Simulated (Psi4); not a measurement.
**GeSiH5Cl (SMILES [SiH3][GeH2][Cl]): CAM-B3LYP/def2-SVP**

Aim: the energy change on altering one bond length of GeSiH5Cl at CAM-B3LYP/def2-SVP, from 2 runs. 

The results are computed with Psi4 1.11.

4 further runs of the same task are left out: 3 that didn't finish, 1 set aside as unsound or not needed. Runs told in other sessions of the task aren't counted.

## (1) The molecule

GeSiH5Cl has 8 atoms, charge 0, and is taken as a singlet. SMILES: `[SiH3][GeH2][Cl]`. The shape is that of a PBE0-D4/def2-TZVP optimisation.

Bond lengths: Si1–Ge2 2.380 Å, Ge2–Cl3 2.169 Å, Si1–H4 1.487 Å, Si1–H5 1.484 Å, Si1–H6 1.484 Å, Ge2–H7 1.537 Å, Ge2–H8 1.537 Å. Some angles: Si1–Ge2–Cl3 106.5°, Si1–Ge2–H7 114.0°, Si1–Ge2–H8 114.0°, Cl3–Ge2–H7 106.1°, Cl3–Ge2–H8 106.1°, Ge2–Si1–H4 109.5°, Ge2–Si1–H5 108.9°, Ge2–Si1–H6 108.9°, H7–Ge2–H8 109.6°, H4–Si1–H5 109.7°.

## (2) Energy and forces at CAM-B3LYP/def2-SVP

input.dat

```
memory 2200 MB

molecule system {
  0 1
  Si    -0.863600     0.827300    -0.302500
  Ge     0.738300    -0.882000     0.118400
  Cl     1.963100    -0.183700     1.766200
  H     -1.744900     0.416200    -1.427300
  H     -0.149800     2.078700    -0.658900
  H     -1.678500     1.035600     0.920200
  H      1.703100    -1.135200    -1.051200
  H      0.124600    -2.213900     0.579200
  units angstrom
  symmetry c1
  no_reorient
  no_com
}

set {
  basis def2-SVP
  puream true
  e_convergence 1e-09
  d_convergence 1e-08
  scf_type pk
  dft_radial_points 99
  dft_spherical_points 590
}

e, wfn = gradient("cam-b3lyp", return_wfn=True)
print_variables()
```

On the command line:

```bash
$ psi4 -n 1 input.dat output.dat
```

output.dat:

```text
[...]
  Running in c1 symmetry.
[...]
  Nuclear repulsion =  338.365643184902012
[...]
  Multiplicity = 1
[...]
  Nalpha       = 34
  Nbeta        = 34
[...]
    Number of basis functions: 93
[...]
   @RKS iter   1: -2828.03065402747916   -2.30633e+00   2.53663e-02 ADIIS/DIIS
[...]
   @RKS iter  11: -2829.36468565078485   -3.63798e-12   5.85941e-09 DIIS
[...]
    Orbital Energies [Eh]
    ---------------------
    Doubly Occupied:
       1A   -398.797381     2A   -101.552218     3A    -66.197873
       4A    -49.859293     5A    -44.395943     6A    -44.394536
       7A    -44.394519     8A     -9.507255     9A     -7.275465
      10A     -7.268188    11A     -7.268176    12A     -6.318778
      13A     -5.371628    14A     -4.497159    15A     -4.492076
      16A     -4.491998    17A     -3.733800    18A     -3.733109
      19A     -3.732988    20A     -1.320481    21A     -1.317232
      22A     -1.316835    23A     -1.313637    24A     -1.312786
      25A     -0.881803    26A     -0.661505    27A     -0.594101
      28A     -0.446391    29A     -0.441110    30A     -0.418180
      31A     -0.418051    32A     -0.400148    33A     -0.360150
      34A     -0.340611
[...]
  @RKS Final Energy: -2829.36468565078485
   => Energetics <=
    Nuclear Repulsion Energy =            338.3656431849020123
    One-Electron Energy =               -4608.3796328465905390
    Two-Electron Energy =                1541.2129779692427292
    DFT Exchange-Correlation Energy =    -100.5636739583393933
    Empirical Dispersion Energy =           0.0000000000000000
    VV10 Nonlocal Energy =                  0.0000000000000000
    Total Energy =                      -2829.3646856507848497
[...]
 Multipole Moments:
 ------------------------------------------------------------------------------------
     Multipole            Electronic (a.u.)      Nuclear  (a.u.)        Total (a.u.)
 ------------------------------------------------------------------------------------
 L = 1.  Multiply by 2.5417464519 to convert [e a0] to [Debye]
 Dipole X            :        -82.1091277           81.5651149           -0.5440128
 Dipole Y            :         36.8978233          -37.0070736           -0.1092503
 Dipole Z            :        -53.3999812           52.8012156           -0.5987656
 Magnitude           :                                                    0.8163368
[...]
  -Total Gradient:
     Atom            X                  Y                   Z
    ------   -----------------  -----------------  -----------------
       1       -0.000688200333     0.001013926811     0.000019488336
       2        0.000573654186     0.001889219443     0.001806229696
       3       -0.001820475276    -0.001455062160    -0.002725773980
       4        0.000617995364     0.000031752095     0.000617178173
       5       -0.000261165812    -0.000765936573     0.000171682738
       6        0.000501008416    -0.000243414648    -0.000620804459
       7        0.000919448547     0.000039145278    -0.000032663705
       8        0.000150145165    -0.000496137232     0.000766231734
[...]
```

Wall time 42 s (1 thread of Intel Xeon Platinum 8259CL at 2.50GHz (Skylake/Cascade Lake), shared host); peak memory 1.3 GiB.

## (3) The distorted shape at the same level

input.json

```json
{
  "schema_name": "qcschema_input",
  "schema_version": 1,
  "molecule": {
    "schema_name": "qcschema_molecule",
    "schema_version": 2,
    "symbols": ["Si", "Ge", "Cl", "H", "H", "H", "H", "H"],
    "geometry": [-2.54361294, 1.80262109, 0.53351882, 0.48353934, -1.42748778, 1.32890454, 2.7980759, -0.10789202, 4.44279525, -4.20902857, 1.02575468, -1.59204513, -1.19472643, 4.16742436, -0.13997957, -4.08355076, 2.19625104, 2.84408695, 3.21839256, -2.1452171, -1.9864801, -0.67618558, -3.944414, 2.19969034],
    "molecular_charge": 0,
    "molecular_multiplicity": 1,
    "fix_symmetry": "c1",
    "fix_com": true,
    "fix_orientation": true
  },
  "driver": "gradient",
  "model": {
    "method": "cam-b3lyp",
    "basis": "def2-SVP"
  },
  "keywords": {
    "puream": true,
    "e_convergence": 1e-09,
    "d_convergence": 1e-08,
    "scf_type": "pk",
    "dft_radial_points": 99,
    "dft_spherical_points": 590,
    "scf_properties": ["LOWDIN_CHARGES", "DIPOLE", "QUADRUPOLE"]
  }
}
```

On the command line:

```bash
$ psi4 --qcschema input.json -n 1 --memory 2200MB
```

stdout, cut to the lines that bear on the results:

```text
[...]
  Running in c1 symmetry.
[...]
  Nuclear repulsion =  333.756396873686128
[...]
  Multiplicity = 1
[...]
  Nalpha       = 34
  Nbeta        = 34
[...]
    Number of basis functions: 93
[...]
   @RKS iter   1: -2827.79333302328178   -2.32756e+00   2.56159e-02 DIIS/ADIIS
[...]
   @RKS iter  12: -2829.29121091780144   -1.81899e-12   5.06017e-09 DIIS
[...]
  @RKS Final Energy: -2829.29121091780144
   => Energetics <=
    Nuclear Repulsion Energy =            333.7563968736861284
    One-Electron Energy =               -4598.3296583647143052
    Two-Electron Energy =                1535.7604488448396296
    DFT Exchange-Correlation Energy =    -100.4783982716123347
    Empirical Dispersion Energy =           0.0000000000000000
    VV10 Nonlocal Energy =                  0.0000000000000000
    Total Energy =                      -2829.2912109178009814
[...]
 Multipole Moments:
 ------------------------------------------------------------------------------------
     Multipole            Electronic (a.u.)      Nuclear  (a.u.)        Total (a.u.)
 ------------------------------------------------------------------------------------
[...]
  -Total Gradient:
     Atom            X                  Y                   Z
    ------   -----------------  -----------------  -----------------
       1       -0.000467871750    -0.002691747648     0.004943091759
       2       -0.035257596171     0.008404354276     0.039098311429
       3       -0.000387168590     0.000308542457     0.000736022019
       4        0.000040338326     0.000702420399    -0.000009636268
       5       -0.000397816289    -0.000120935887    -0.000339282693
       6       -0.000200342509     0.000916662154    -0.001526551801
       7        0.039213070745    -0.009470753890    -0.045429952346
       8       -0.002555009708     0.001954242577     0.002537473103
[...]
```

The result, in JSON:

```text
{
 "driver": "gradient",
 "model": {
  "method": "cam-b3lyp",
  "basis": "def2-SVP"
 },
 "success": true,
 "return_result": [-0.00046787174978774135, -0.0026917476476757164, 0.004943091759388138, -0.035257596171110545, 0.008404354276050342, 0.03909831142895279, -0.0003871685899523719, 0.0003085424566666231, 0.0007360220190241323, 4.033832616326394e-05, 0.000702420399108665, -9.636267759127737e-06, -0.0003978162886407663, -0.00012093588730850702, -0.00033928269266547684, -0.00020034250941971393, 0.0009166621538723146, -0.0015265518006337409, 0.039213070745329925, -0.009470753889703785, -0.04542995234560056, -0.0025550097077525896, 0.00195424257708382, 0.0025374731030515033],
 "properties": {
  "calcinfo_nbasis": 93,
  "calcinfo_nmo": 93,
  "calcinfo_nalpha": 34,
  "calcinfo_nbeta": 34,
  "calcinfo_natom": 8,
  "nuclear_repulsion_energy": 333.7563968736861,
  "return_energy": -2829.2912109178014,
  "return_gradient": [-0.00046787174978774135, -0.0026917476476757164, 0.004943091759388138, -0.035257596171110545, 0.008404354276050342, 0.03909831142895279, -0.0003871685899523719, 0.0003085424566666231, 0.0007360220190241323, 4.033832616326394e-05, 0.000702420399108665, -9.636267759127737e-06, -0.0003978162886407663, -0.00012093588730850702, -0.00033928269266547684, -0.00020034250941971393, 0.0009166621538723146, -0.0015265518006337409, 0.039213070745329925, -0.009470753889703785, -0.04542995234560056, -0.0025550097077525896, 0.00195424257708382, 0.0025374731030515033],
  "scf_one_electron_energy": -4598.329658364714,
  "scf_two_electron_energy": 1535.7604488448396,
  "scf_xc_energy": -100.47839827161233,
  "scf_dipole_moment": [-0.8874839595698027, 0.06816566043374195, -0.18684147757004155],
  "scf_total_energy": -2829.2912109178014,
  "scf_total_gradient": [-0.00046787174978774135, -0.0026917476476757164, 0.004943091759388138, -0.035257596171110545, 0.008404354276050342, 0.03909831142895279, -0.0003871685899523719, 0.0003085424566666231, 0.0007360220190241323, 4.033832616326394e-05, 0.000702420399108665, -9.636267759127737e-06, -0.0003978162886407663, -0.00012093588730850702, -0.00033928269266547684, -0.00020034250941971393, 0.0009166621538723146, -0.0015265518006337409, 0.039213070745329925, -0.009470753889703785, -0.04542995234560056, -0.0025550097077525896, 0.00195424257708382, 0.0025374731030515033],
  "scf_iterations": 12
 }
}
```

Wall time 47 s (1 thread of Intel Xeon Platinum 8259CL at 2.50GHz (Skylake/Cascade Lake), shared host); peak memory 1.3 GiB.

## (4) Outcome

At CAM-B3LYP/def2-SVP:

| quantity | value |
| --- | --- |
| first shape: total energy | -2829.36469 Eh |
| first shape: dipole moment | 2.07 D |
| first shape: HOMO energy | -9.27 eV |
| first shape: LUMO energy | 0.69 eV |
| first shape: HOMO–LUMO gap | 9.96 eV |
| first shape: largest force on an atom | 0.184 eV/Å |
| distorted shape: total energy | -2829.29121 Eh |
| distorted shape: dipole moment | 2.31 D |
| distorted shape: HOMO energy | -8.79 eV |
| distorted shape: LUMO energy | -1.09 eV |
| distorted shape: HOMO–LUMO gap | 7.70 eV |
| distorted shape: largest force on an atom | 3.124 eV/Å |
| energy change with the Ge2–H7 bond stretched from 1.537 to 2.306 Å | 1.999 eV |

What this shows: With the Ge2–H7 bond stretched from 1.537 to 2.306 Å the energy rises by 2.00 eV (193 kJ/mol). The first shape isn't relaxed at this level, so the change isn't measured from a minimum.
